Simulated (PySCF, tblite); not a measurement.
# C5H12BP: geometry, infrared bands and NMR shifts

Aim: predict the infrared bands and NMR shifts of C5H12BP (`[BH3-][P+]1(C(=C)C)CC1`).

The runs use tblite 0.8.0 and PySCF 2.14.0, with density-fitted response routines of our own; the level of theory stands in each step. All values are computed, except where a source is named. Atoms are numbered from 0 throughout.

## 1. Starting geometry

19 atoms, charge 0, multiplicity 1; geometry from: force field or distance geometry start.

Bonds of the start (Å): B0–P1 1.88, P1–C2 1.81, C2–C3 1.34, C2–C4 1.50, P1–C5 1.85, C5–C6 1.45, C6–P1 1.84, B0–H7 1.20, B0–H8 1.19, B0–H9 1.19, C3–H10 1.08, C3–H11 1.09, C4–H12 1.11, C4–H13 1.11, C4–H14 1.11, C5–H15 1.11, C5–H16 1.10, C6–H17 1.11, C6–H18 1.12.

## 2. Optimising the geometry with GFN2-xTB

Job settings and geometry (Å):

```
{"job": {"kind": "relax", "xc": "GFN2-xTB", "basis": "xTB"}, "charge": 0, "multiplicity": 1}
B     -0.763000     1.620600    -1.485900
P     -0.490100     0.402000    -0.080300
C      1.188600    -0.179900     0.283500
C      1.872900    -0.814000    -0.671900
C      1.779900     0.066500     1.639800
C     -1.575500    -1.071700    -0.347400
C     -1.893500    -0.335700     0.859300
H     -1.899900     1.990100    -1.469000
H     -0.528900     1.088200    -2.522500
H     -0.056600     2.561200    -1.341500
H      1.440000    -1.004600    -1.645100
H      2.877200    -1.179400    -0.464900
H      2.698700     0.678700     1.539600
H      2.036900    -0.901500     2.110300
H      1.065500     0.621400     2.289400
H     -1.063000    -2.040600    -0.158600
H     -2.301900    -0.938300    -1.166000
H     -2.818700     0.269900     0.808700
H     -1.578500    -0.823600     1.814900
```

Run with:

```sh
> OMP_NUM_THREADS=1 python probes_run.py task.json out
```

The driver reads the jobs from task.json and runs them one after another.

What it wrote:

```text
step      E/eV     max force
  0    -557.56481    2.544
  1    -557.75019    1.099
  2    -557.84378    0.755
  3    -557.92470    0.848
  4    -557.96179    0.594
  5    -557.98019    0.200
  6    -557.98668    0.190
  7    -557.99493    0.316
  8    -558.00228    0.305
  9    -558.00852    0.170
 10    -558.01325    0.182
 11    -558.01744    0.190
 12    -558.02151    0.211
 13    -558.02537    0.150
 14    -558.02915    0.145
 15    -558.03346    0.224
 16    -558.03857    0.255
 17    -558.04399    0.215
 18    -558.04900    0.144
 19    -558.05341    0.135
 20    -558.05761    0.147
 21    -558.06231    0.157
 22    -558.06787    0.168
 23    -558.07355    0.209
 24    -558.07817    0.208
 25    -558.08157    0.145
 26    -558.08394    0.123
 27    -558.08584    0.103
 28    -558.08753    0.104
 29    -558.08878    0.089
 30    -558.08985    0.081
 31    -558.09106    0.108
 32    -558.09240    0.124
 33    -558.09354    0.088
 34    -558.09431    0.062
 35    -558.09488    0.067
 36    -558.09542    0.068
 37    -558.09591    0.065
 38    -558.09630    0.042
 39    -558.09664    0.053
 40    -558.09704    0.069
 41    -558.09753    0.072
 42    -558.09801    0.059
 43    -558.09838    0.052
 44    -558.09870    0.060
 45    -558.09907    0.072
 46    -558.09954    0.076
 47    -558.10010    0.072
 48    -558.10068    0.067
 49    -558.10131    0.062
 50    -558.10207    0.066
 51    -558.10295    0.078
 52    -558.10379    0.082
 53    -558.10440    0.065
 54    -558.10482    0.044
 55    -558.10522    0.054
 56    -558.10571    0.055
 57    -558.10624    0.069
 58    -558.10672    0.058
 59    -558.10706    0.060
 60    -558.10739    0.052
 61    -558.10772    0.046
 62    -558.10823    0.052
 63    -558.10848    0.056
 64    -558.10875    0.039
 65    -558.10894    0.035
 66    -558.10919    0.040
 67    -558.10943    0.041
 68    -558.10967    0.038
 69    -558.10992    0.038
 70    -558.11022    0.047
 71    -558.11061    0.047
 72    -558.11099    0.047
 73    -558.11126    0.036
 74    -558.11144    0.037
 75    -558.11166    0.041
 76    -558.11199    0.041
 77    -558.11267    0.060
 78    -558.11316    0.059
 79    -558.11371    0.063
 80    -558.11432    0.060
 81    -558.11512    0.069
 82    -558.11594    0.068
 83    -558.11650    0.063
 84    -558.11655    0.093
 85    -558.11728    0.042
 86    -558.11756    0.039
 87    -558.11826    0.042
 88    -558.11863    0.049
 89    -558.11922    0.057
 90    -558.11968    0.054
 91    -558.12004    0.045
 92    -558.12026    0.037
 93    -558.12055    0.037
 94    -558.12093    0.042
 95    -558.12134    0.055
 96    -558.12171    0.082
 97    -558.12225    0.067
 98    -558.12302    0.061
 99    -558.12415    0.070
100    -558.12521    0.094
101    -558.12639    0.068
102    -558.12211    0.407
103    -558.12788    0.064
104    -558.12873    0.060
105    -558.12331    0.511
106    -558.13162    0.055
107    -558.13303    0.051
108    -558.12441    0.569
109    -558.13501    0.044
110    -558.13602    0.050
111    -558.13528    0.354
112    -558.13793    0.075
113    -558.13868    0.090
114    -558.13979    0.267
115    -558.14172    0.108
116    -558.14290    0.062
117    -558.14490    0.082
118    -558.14528    0.074
119    -558.14563    0.043
120    -558.14620    0.044
121    -558.14644    0.029
122    -558.14661    0.037
123    -558.14676    0.045
124    -558.14698    0.049
125    -558.14721    0.042
126    -558.14744    0.046
127    -558.14763    0.033
128    -558.14780    0.037
129    -558.14802    0.040
130    -558.14835    0.051
131    -558.14886    0.060
132    -558.14941    0.067
133    -558.15013    0.056
134    -558.15090    0.060
135    -558.15160    0.099
136    -558.15162    0.136
137    -558.15259    0.068
138    -558.15298    0.055
139    -558.15364    0.059
140    -558.15404    0.054
141    -558.15441    0.064
142    -558.15463    0.026
143    -558.15479    0.025
144    -558.15498    0.037
145    -558.15513    0.036
146    -558.15534    0.031
147    -558.15554    0.026
148    -558.15572    0.020
149    -558.15585    0.017
150    -558.15592    0.018
151    -558.15596    0.028
152    -558.15602    0.017
153    -558.15610    0.015
154    -558.15617    0.020
155    -558.15625    0.021
156    -558.15633    0.019
157    -558.15640    0.021
158    -558.15648    0.021
159    -558.15659    0.023
160    -558.15674    0.029
161    -558.15692    0.033
162    -558.15713    0.038
163    -558.15738    0.037
164    -558.15770    0.049
165    -558.15811    0.049
166    -558.15854    0.042
167    -558.15893    0.044
168    -558.15931    0.039
169    -558.15973    0.066
170    -558.16010    0.089
171    -558.16062    0.067
172    -558.16103    0.029
173    -558.16120    0.032
174    -558.16136    0.031
175    -558.16153    0.026
176    -558.16165    0.017
177    -558.16170    0.015
178    -558.16175    0.016
179    -558.16181    0.019
180    -558.16186    0.014
181    -558.16189    0.013
182    -558.16191    0.009
```

Along the way: (not every step is listed)

| step | energy from step 0 (eV) | largest force (eV/Å) |
| --- | --- | --- |
| 0 | 0.0000 | 2.5441 |
| 1 | -0.1854 | 1.0987 |
| 2 | -0.2790 | 0.7552 |
| 3 | -0.3599 | 0.8478 |
| 4 | -0.3970 | 0.5940 |
| 5 | -0.4154 | 0.1998 |
| 6 | -0.4219 | 0.1899 |
| 7 | -0.4301 | 0.3161 |
| 8 | -0.4375 | 0.3046 |
| 24 | -0.5134 | 0.2078 |
| 40 | -0.5322 | 0.0692 |
| 56 | -0.5409 | 0.0550 |
| 72 | -0.5462 | 0.0470 |
| 88 | -0.5538 | 0.0489 |
| 104 | -0.5639 | 0.0605 |
| 120 | -0.5814 | 0.0438 |
| 136 | -0.5868 | 0.1362 |
| 152 | -0.5912 | 0.0175 |
| 168 | -0.5945 | 0.0387 |
| 177 | -0.5969 | 0.0151 |
| 178 | -0.5969 | 0.0160 |
| 179 | -0.5970 | 0.0186 |
| 180 | -0.5971 | 0.0141 |
| 181 | -0.5971 | 0.0134 |
| 182 | -0.5971 | 0.0088 |

Close pairs (by a distance rule), those that changed most:

| bond | before (Å) | after (Å) | change (Å) |
| --- | --- | --- | --- |
| C5–C6 | 1.449 | 1.524 | +0.075 |
| B0–P1 | 1.880 | 1.953 | +0.073 |
| C6–H18 | 1.118 | 1.082 | -0.036 |
| C5–H15 | 1.112 | 1.081 | -0.031 |
| P1–C5 | 1.850 | 1.822 | -0.028 |
| C6–H17 | 1.107 | 1.082 | -0.025 |
| C4–H14 | 1.114 | 1.090 | -0.023 |
| C4–H12 | 1.109 | 1.088 | -0.021 |

The end geometry stands in the next job.

## 3. Vibrational analysis with GFN2-xTB

Job settings and geometry (Å):

```
{"job": {"kind": "ir", "xc": "GFN2-xTB", "basis": "xTB"}, "charge": 0, "multiplicity": 1}
B     -0.888461     1.976212    -1.198494
P     -0.472716     0.263745    -0.357074
C      1.169967    -0.331948     0.194680
C      1.804074    -1.307610    -0.437908
C      1.743467     0.453881     1.330209
C     -1.485524    -1.236030    -0.569097
C     -1.640601    -0.551776     0.783747
H     -2.065762     1.890321    -1.349934
H     -0.261217     1.993708    -2.206589
H     -0.553501     2.800690    -0.410615
H      1.367593    -1.817285    -1.281229
H      2.786658    -1.635134    -0.136132
H      2.718828     0.071422     1.623060
H      1.073460     0.423390     2.189769
H      1.844611     1.498036     1.032579
H     -1.002348    -2.203103    -0.579030
H     -2.319772    -1.160148    -1.253958
H     -2.575768    -0.041580     0.972528
H     -1.252789    -1.077540     1.646026
```

What it wrote:

```text
mode    cm-1     km/mol
  1      37.9      2.26
  2      97.9      4.59
  3     100.8      1.06
  4     115.8      0.35
  5     136.1      0.25
  6     173.2      0.44
  7     190.2      0.07
  8     303.3      1.65
  9     340.9      2.17
 10     417.7      7.28
 11     470.6      6.28
 12     646.8      6.46
 13     680.3      5.00
 14     713.9     20.27
 15     725.3     17.26
 16     741.3      8.78
 17     769.2      7.15
 18     784.7      8.32
 19     797.4      5.70
 20     883.6     37.88
 21     901.8     45.00
 22     943.6      5.10
 23     997.6      7.01
 24    1002.5      2.67
 25    1016.7      7.68
 26    1035.7      3.20
 27    1070.1    236.47
 28    1108.1     26.03
 29    1135.7      0.19
 30    1187.8     14.52
 31    1191.5     24.78
 32    1211.8     30.33
 33    1383.6      0.11
 34    1389.3      6.09
 35    1406.1      4.24
 36    1411.8      0.43
 37    1462.2      7.57
 38    1471.5      7.02
 39    1688.3      8.63
 40    2448.6    150.78
 41    2462.9    162.76
 42    2477.4    154.92
 43    2993.2     13.92
 44    3008.4      9.65
 45    3032.1     27.78
 46    3047.3      5.50
 47    3050.4      5.36
 48    3058.7      0.74
 49    3075.0     19.56
 50    3082.6     24.68
 51    3109.9     30.37
```

Which atoms move in the most intense modes:

| cm⁻¹ | km/mol | atoms |
| --- | --- | --- |
| 884 | 37.9 | H15 21 %, H18 20 %, H16 14 %, H17 14 % |
| 902 | 45.0 | H11 38 %, H10 29 %, C3 20 % |
| 1070 | 236.5 | H7 29 %, H8 28 %, H9 28 %, B0 14 % |
| 1212 | 30.3 | H8 44 %, H9 41 % |
| 2449 | 150.8 | H7 93 % |
| 2463 | 162.8 | H9 90 % |
| 2477 | 154.9 | H8 91 % |
| 3110 | 30.4 | H10 68 %, H11 22 % |

## 4. NMR shieldings: PBE0/pcSseg-1

Settings changed since step 3:

```diff
@@ -1,2 +1,2 @@
-{"job": {"kind": "ir", "xc": "GFN2-xTB", "basis": "xTB"}, "charge": 0, "multiplicity": 1}
+{"job": {"kind": "nmr", "xc": "PBE0", "basis": "pcSseg-1"}, "charge": 0, "multiplicity": 1}
 B     -0.888461     1.976212    -1.198494
```

Level: GIAO PBE0/pcSseg-1 NMR shielding, non-relativistic, gas phase.

What it wrote:

```text
coarse grid: 15584 points
cycle   1  E = -563.3283363960  dE =  7.499e-01  |g| = 4.761e-01  |ddm| = 3.821e+00
cycle   2  E = -563.3343481575  dE = -6.012e-03  |g| = 4.711e-01  |ddm| = 1.045e+00
cycle   3  E = -563.3962426084  dE = -6.189e-02  |g| = 7.546e-02  |ddm| = 5.255e-01
cycle   4  E = -563.3975272152  dE = -1.285e-03  |g| = 3.462e-02  |ddm| = 1.225e-01
cycle   5  E = -563.3978280528  dE = -3.008e-04  |g| = 8.449e-03  |ddm| = 3.376e-02
cycle   6  E = -563.3978462217  dE = -1.817e-05  |g| = 1.941e-03  |ddm| = 1.185e-02
cycle   7  E = -563.3978471458  dE = -9.241e-07  |g| = 5.853e-04  |ddm| = 2.432e-03
final grid: 143640 points
cycle   8  E = -563.4412710172  dE = -4.730e-05  |g| = 8.643e-03  |ddm| = 3.340e-02
cycle   9  E = -563.4412671617  dE =  3.855e-06  |g| = 9.635e-03  |ddm| = 1.537e-02
cycle  10  E = -563.4412906591  dE = -2.350e-05  |g| = 1.059e-03  |ddm| = 8.644e-03
cycle  11  E = -563.4412909888  dE = -3.297e-07  |g| = 2.185e-04  |ddm| = 1.542e-03
cycle  12  E = -563.4412910012  dE = -1.237e-08  |g| = 6.981e-05  |ddm| = 2.995e-04
cycle  13  E = -563.4412910024  dE = -1.243e-09  |g| = 2.070e-05  |ddm| = 9.559e-05
cycle  14  E = -563.4412910026  dE = -1.032e-10  |g| = 7.767e-06  |ddm| = 2.643e-05
converged SCF energy = -563.4412910026

GIAO shielding tensors (ppm)
atom      isotropic    diamagn.    paramagn.     s11        s22        s33       span
  0 B      147.240     189.143     -41.903    133.554    144.678    163.489     29.935
  1 P      478.736     969.996    -491.260    279.647    317.141    839.419    559.773
  2 C       33.611     267.504    -233.894    -79.060     23.970    155.922    234.982
  3 C       55.180     253.678    -198.498    -57.181     73.481    149.239    206.420
  4 C      161.251     246.744     -85.493    145.107    152.005    186.641     41.535
  5 C      174.176     259.555     -85.379    141.445    178.419    202.665     61.220
  6 C      175.864     258.433     -82.569    142.358    177.816    207.417     65.060
  7 H       31.411      29.862       1.549     27.035     29.398     37.800     10.764
  8 H       30.373      29.271       1.102     26.521     28.941     35.657      9.136
  9 H       30.182      29.481       0.701     26.250     29.215     35.080      8.830
 10 H       25.976      32.861      -6.885     21.723     24.319     31.887     10.164
 11 H       25.800      30.951      -5.152     22.846     24.630     29.924      7.078
 12 H       29.710      29.564       0.146     25.506     27.586     36.038     10.532
 13 H       29.673      30.343      -0.671     24.747     30.038     34.232      9.485
 14 H       29.177      29.412      -0.234     24.543     28.700     34.288      9.745
 15 H       30.282      33.786      -3.504     24.729     27.405     38.713     13.984
 16 H       30.474      32.181      -1.707     24.984     26.323     40.115     15.131
 17 H       30.593      32.221      -1.628     25.251     26.323     40.207     14.957
 18 H       30.715      33.298      -2.584     25.525     27.461     39.158     13.633
```

It took 48 s on 1 thread of Arm Neoverse N1, shared host; peak memory 0.84 GiB.

Shifts follow as δ = σ(reference) − σ, with reference shieldings (ppm) from runs at the same level and on the same kind of geometry: ¹H TMS 31.72, ¹³C TMS 186.9, ³¹P H3PO4 318.4, ¹¹B BF3·OEt2 100.1. The references are single molecules in the gas phase. Atoms listed in one row are averaged.

| atoms | environment | σ (ppm) | δ (ppm) | δ scaled to CDCl3 |
| --- | --- | --- | --- | --- |
| C2 | fully substituted alkene carbon | 33.6 | 153.3 | 147.7 |
| C3 | terminal =CH2 carbon | 55.2 | 131.7 | 126.7 |
| C4 | allylic methyl carbon | 161.3 | 25.7 | 23.1 |
| C5, C6 | three-membered-ring carbon | 175.0 | 11.9 | 9.7 |
| H11 | hydrogen on a terminal =CH2 carbon | 25.80 | 5.92 | 5.68 |
| H10 | hydrogen on a terminal =CH2 carbon | 25.98 | 5.74 | 5.52 |
| H12, H13, H14 | hydrogen on an allylic methyl carbon | 29.52 | 2.20 | 2.18 |
| H15, H18 | hydrogen on a three-membered-ring carbon | 30.50 | 1.22 | 1.25 |
| H16, H17 | hydrogen on a three-membered-ring carbon | 30.53 | 1.18 | 1.22 |
| H7, H8, H9 | hydrogen on a boron bonded to P | 30.66 | 1.06 | – |
| B0 | boron bonded to P, 3 H | 147.2 | -47.2 | – |
| P1 | phosphorus bonded to 3 C, B, in a 3-membered ring | 478.7 | -160.4 | – |

The scaled column applies a straight-line fit of computed shieldings to shifts measured in CDCl3 (root-mean-square error 0.16 ppm for H, 1.9 ppm for C).

The run also stored atomic charges by several schemes (e):

| atoms | Mulliken | IAO | Hirshfeld | ESP fit |
| --- | --- | --- | --- | --- |
| B0 | -0.13 | -0.64 | -0.15 | -0.34 |
| P1 | 0.36 | 0.93 | 0.35 | 0.27 |
| C2 | -0.59 | -0.17 | -0.02 | 0.32 |
| C3 | -0.03 | -0.30 | -0.09 | -0.51 |
| C4 | -0.15 | -0.42 | -0.11 | -0.59 |
| C5, C6 | -0.34 | -0.45 | -0.11 | -0.31 |

Mayer bond orders: B0–P1 0.78, P1–C2 0.92, C2–C3 1.95, C2–C4 1.04, P1–C5 0.95, C5–C6 0.93, C6–P1 0.93.

Ring of atoms P1, C5, C6: NICS(0) -34.0, NICS(1) -8.7, NICS(1)zz -19.9 ppm.

In rings of three or four atoms NICS is ruled by the nearby σ bonds, so it says little on aromaticity.

## 5. Outcome

```
                                   quantity                                   value
  strongest single infrared mode (GFN2-xTB)                   1070 cm⁻¹, 236 km/mol
               zero-point energy (GFN2-xTB)                           95.8 kcal/mol
     ¹³C shifts against TMS (PBE0/pcSseg-1)            153.3, 131.7, 25.7, 11.9 ppm
      ¹H shifts against TMS (PBE0/pcSseg-1)  5.92, 5.74, 2.20, 1.22, 1.18, 1.06 ppm
¹¹B shifts against BF3·OEt2 (PBE0/pcSseg-1)                               -47.2 ppm
   ³¹P shifts against H3PO4 (PBE0/pcSseg-1)                              -160.4 ppm
```

**Reading.** The optimisation took 182 steps and gained 0.597 eV; among the bonded pairs, C5–C6 changed most, from 1.449 to 1.524 Å. No mode is imaginary among the 51: a minimum at this level. The strongest single mode, at 1070 cm⁻¹, moves mainly H7, H8 and H9. Unscaled tight-binding wavenumbers are off by several per cent, some by more. Its intensities can rank the bands wrongly. The most deshielded carbon is C2 (fully substituted alkene carbon), at 153.3 ppm: an sp2 carbon of a C=C bond. At PBE0/pcSseg-1: Shielding is most anisotropic at P1 (span 560 ppm, paramagnetic term -491 ppm).
